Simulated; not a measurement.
# SnH₃Cl (built from SMILES [Cl][SnH3]): a barrier at many levels of theory

How high is the barrier of this step (Cl2–H3 formed, Sn1–Cl2 loosened, Sn1–H3 broken), and how far do cheaper methods land from CCSD(T)?

Method: single points in def2-TZVPP on PBE0-D4/def2-TZVP structures; program: unnamed code, Gaussian basis.

Levels: SPW92, PBE-D4, BLYP-D4, r2SCAN-D4, B97M-V, PBE0-D4, B3LYP-D4, r2SCAN0-D4, BHLYP-D4, CAM-B3LYP-D4, wB97X-V, wB97M-V, B2PLYP, PBE-QIDH, RPA on PBE, Hartree-Fock, MP2, CCSD, CCSD(T). The reference is CCSD(T) at the basis limit, from triple and quadruple zeta. Zero-point energies come from PBE0-D4 vibrations.

Correlated methods freeze the cores. Filled d shells of the heavier atoms are correlated. Core potentials replace the inner electrons past krypton, and spin-orbit coupling is left out. B3LYP uses VWN-RPA correlation. B2PLYP carries no dispersion term here.

44 further runs of the same task are left out: 2 that didn't finish, 42 set aside as unsound or not needed.

## (1) The three structures

Charge 0, multiplicity 1. The folders r, ts and p hold the start, the saddle and the end; their coordinates stand in the first inputs.

```
   pair  r (Å)  ts (Å)  p (Å)
 Cl2–H3  3.246   1.659  1.282
Sn1–Cl2  2.333   2.665  2.924
 Sn1–H3  1.700   1.815  3.350
```

## (2) SPW92/def2-TZVPP

r/in.yaml reads:

```yaml
crystal:
  periodic: [false, false, false]
  atoms:
    - {symbol: Sn, position_ang: [-0.123632, -0.075101, 0.114394]}
    - {symbol: Cl, position_ang: [1.439584, 0.872110, -1.336236]}
    - {symbol: H, position_ang: [-0.800094, -1.394589, -0.717655]}
    - {symbol: H, position_ang: [-1.260691, 1.145620, 0.442177]}
    - {symbol: H, position_ang: [0.744933, -0.548040, 1.497319]}
basis:
  gaussian: {orbitals: def2-TZVPP}
hamiltonian: {xc: lda}
```

ts/in.yaml reads:

```yaml
crystal:
  periodic: [false, false, false]
  atoms:
    - {symbol: Sn, position_ang: [-0.479579, -0.288808, 0.448675]}
    - {symbol: Cl, position_ang: [1.090922, 0.278525, -1.628735]}
    - {symbol: H, position_ang: [-0.065356, -0.842883, -1.229484]}
    - {symbol: H, position_ang: [-1.235653, 1.239251, 0.698863]}
    - {symbol: H, position_ang: [0.689766, -0.386085, 1.710681]}
basis:
  gaussian: {orbitals: def2-TZVPP}
hamiltonian: {xc: lda}
```

p/in.yaml reads:

```yaml
crystal:
  periodic: [false, false, false]
  atoms:
    - {symbol: Sn, position_ang: [-0.829824, -0.404978, 0.924082]}
    - {symbol: Cl, position_ang: [0.832894, 0.098354, -1.427386]}
    - {symbol: H, position_ang: [0.405618, -0.866747, -2.155722]}
    - {symbol: H, position_ang: [-1.099777, 1.344319, 0.857993]}
    - {symbol: H, position_ang: [0.691191, -0.170947, 1.801034]}
basis:
  gaussian: {orbitals: def2-TZVPP}
hamiltonian: {xc: lda}
```

One command serves all of them, each in its own folder.

Command:

```sh
$ dft run in.yaml --threads 2 --pin off --events-out ev --progress --plain --max-ram 4352MiB
```

Further steps of the session: PBE-D4/def2-TZVPP; BLYP-D4/def2-TZVPP; r2SCAN-D4/def2-TZVPP; B97M-V/def2-TZVPP; PBE0-D4/def2-TZVPP; B3LYP-D4/def2-TZVPP; r2SCAN0-D4/def2-TZVPP; BHLYP-D4/def2-TZVPP; CAM-B3LYP-D4/def2-TZVPP; wB97X-V/def2-TZVPP; wB97M-V/def2-TZVPP; B2PLYP/def2-TZVPP; PBE-QIDH/def2-TZVPP; RPA on PBE/def2-TZVPP; CCSD(T)/def2-TZVPP; MP2/def2-QZVPP; SPW92/def2-SVP; PBE-D4/def2-SVP; PBE0-D4/def2-SVP; wB97M-V/def2-SVP; CCSD(T)/def2-SVP; Vibrations of the start structure; Vibrations of the end structure.

Q: Predict the outcome of this session. Wanted: barrier, CCSD(T)/CBS; reverse barrier, CCSD(T)/CBS; step energy, CCSD(T)/CBS; barrier with zero-point energy; step energy with zero-point energy; imaginary mode at the saddle; largest T1 diagnostic.

The runs gave:

| quantity | value |
| --- | --- |
| barrier, CCSD(T)/CBS | 50.1 kcal/mol |
| reverse barrier, CCSD(T)/CBS | 15.6 kcal/mol |
| step energy, CCSD(T)/CBS | +34.5 kcal/mol |
| barrier with zero-point energy | 47.9 kcal/mol |
| step energy with zero-point energy | +33.3 kcal/mol |
| imaginary mode at the saddle | 986i cm⁻¹ |
| largest T1 diagnostic | 0.015 |

What this shows: The functionals run from CAM-B3LYP-D4, off by +0.6 kcal/mol, to SPW92, off by -12.4 kcal/mol, against CCSD(T)/CBS. By rung, the mean size of the error is: LDA 12.4, GGA 10.6, meta-GGA 3.1, hybrid 3.1, range-separated hybrid 2.0, double hybrid 2.1 kcal/mol. PBE-D4 gives a barrier 10.5 kcal/mol too low, outside chemical accuracy (1 kcal/mol). Every functional without exact exchange puts the barrier too low, the usual mark of self-interaction error, which favours the spread-out density of a saddle. The barrier rises with the share of exact exchange, from BLYP-D4 through B3LYP-D4 to BHLYP-D4 (-10.6, -4.7, +3.9 kcal/mol). Hartree-Fock, with no correlation, is off by +16.7 kcal/mol. Zero-point motion lowers the barrier by 2.2 kcal/mol. The restricted Hartree–Fock reference is unstable towards an unrestricted one at one or more of these structures.

Run times: 113 of the runs behind this (inputs of 2 to 5 atoms) took 0.15 to 36 s of wall time each (median 1.6 s), on 2 threads of Arm Neoverse V1. Among them: PBE-D4/def2-SVP (3 runs, 5 atoms), 0.55 to 0.6 s each; BLYP-D4/def2-TZVPP (5 runs, 2 to 5 atoms), 0.2 to 1.4 s each; BHLYP-D4/def2-TZVPP (5 runs, 2 to 5 atoms), 0.25 to 1.8 s each; r2SCAN0-D4/def2-TZVPP (5 runs, 2 to 5 atoms), 0.6 to 3.1 s each; MP2/def2-QZVPP (3 runs, 5 atoms), 5.5 to 6.5 s each; PBE0-D4/def2-TZVP vibrational analysis (5 runs, 2 to 5 atoms), 1.7 to 36 s each. The times give a sense of scale, and aren't a controlled comparison. The hosts were shared, and the program was a development build.
